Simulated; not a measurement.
# PdRuPt3: one candidate of a structure search

Aim: relax a trial structure of PdRuPt3 and see where it ends.

Method: DFT PBE, scalar-relativistic, plane waves, PAW.

**1. The starting structure**

Symmetry: P4/mmm, No. 123, tetragonal system. The conventional cell has a = 3.773 Å, b = 3.773 Å, c = 5.836 Å, α = 90.00°, β = 90.00°, γ = 90.00°. Ru (site symmetry 4/mmm) is surrounded by 2 Pt at 1.92 Å. Pd (site symmetry 4/mmm) is surrounded by 4 Ru at 2.67 Å and 2 Pt at 2.92 Å. Pt (site symmetry 4mm) has 1 Ru at 1.92 Å and 1 Pt at 2.00 Å in its first shell of neighbours. Pt (site symmetry 4/mmm) is surrounded by 8 Pt at 2.85 Å and 2 Pd at 2.92 Å.

Coordinates:

```
CELL_PARAMETERS angstrom
3.77344 0.00000 0.00000
0.00000 3.77344 0.00000
0.00000 0.00000 5.83625
ATOMIC_POSITIONS crystal
Ru 0.00000 0.00000 0.00000
Pd 0.50000 0.50000 0.00000
Pt 0.00000 0.00000 0.32892
Pt 0.00000 0.00000 0.67108
Pt 0.50000 0.50000 0.50000
```

Recipe of the guess: random cell by space group and Wyckoff sites (P4/mmm, No. 123). Lengths come from tabulated atomic sizes and are only a guess.

**2. A first look at the guess**

Input file input.yaml:

```yaml
crystal:
  lattice:
    - [3.77343656, 0.0, 0.0]
    - [0.0, 3.77343656, 0.0]
    - [0.0, 0.0, 5.83624661]
  atoms:
    - { symbol: Ru, position: [0.0, 0.0, 0.0] }
    - { symbol: Pd, position: [0.5, 0.5, 0.0] }
    - { symbol: Pt, position: [0.0, 0.0, 0.32892341] }
    - { symbol: Pt, position: [0.0, 0.0, 0.67107659] }
    - { symbol: Pt, position: [0.5, 0.5, 0.5] }
basis:
  ecutwfc: 420
kpoints:
  mp_grid: { grid: [4, 4, 4] }
hamiltonian:
  xc: pbe
scf:
  occupations: { method: gaussian, width: 0.1 }
  lower_state_search: "off"
output:
  forces: true
  stress: true
  eigenvalues: true
```

Launch:

```sh
$ dft run input.yaml --threads 1 --pin off --max-ram 2560MiB --backend cpu --events-out ev --progress --plain --runs-dir out
```

The program printed, shortened:

```text
Warning: RAYON_NUM_THREADS=1 ignored (pool sized by the plan → 1); use --threads N
[...]
Pseudopotentials: kind: paw
Pseudopotential: Ru, paw, valence charge 16, recommended cutoff 420 eV (normal), Ru.paw
Pseudopotential: Pd, paw, valence charge 18, recommended cutoff 420 eV (normal), Pd.paw
Pseudopotential: Pt, paw, valence charge 18, recommended cutoff 420 eV (normal), Pt.paw
Functional definition: PBE
[...]
Crystal: 5 atoms, lattice volume = 83.101 Å³
Basis set: ecut = 420 eV, 1611 PW (Γ), exchange–correlation on 54×54×80 points (8 copies of the dense FFT grid, shifted against one another)
Bands: 53, of which v1, the nominal top of the filled ones, is band 44 counted from 1 (43 counted from 0)
[...]
SCF converged after 8 iterations
Free energy (F): -50406.739401 eV
[...]
E sigma→0 (E₀):  -50406.725973 eV
Entropy (-TS):   -0.026857 eV (-5.371 meV/atom)
Fermi energy:    19.854407 eV
[...]
--- Forces (eV/Å), atoms counted from 1 ---
  atom   1  Ru    -0.00000000    -0.00000000     0.00000000
  atom   2  Pd     0.00000000    -0.00000000     0.00000000
  atom   3  Pt     0.00000000     0.00000000    -2.03332531
  atom   4  Pt     0.00000000     0.00000000     2.03332531
  atom   5  Pt     0.00000000     0.00000000     0.00000000
[...]
--- Stress (GPa, compression-positive) ---
       -0.607715       0.000000       0.000000
        0.000000      -0.607715       0.000000
        0.000000       0.000000     210.239691
  P = ⅓ Tr σ = 69.6748 GPa (696.748 kbar)
--- Band table (eV; the first three rows and the last of 18) ---
[...]
```

Run time: 8.1 s. Hardware: 1 thread of Intel Xeon at 2.50GHz (Skylake/Cascade Lake), shared host; peak memory 0.41 GiB.

Read-out: pressure 69.7 GPa, largest force 2.03 eV/Å, gap on this mesh none (metal). A cheap, loose relaxation comes first.

[end of part 1 of 4]
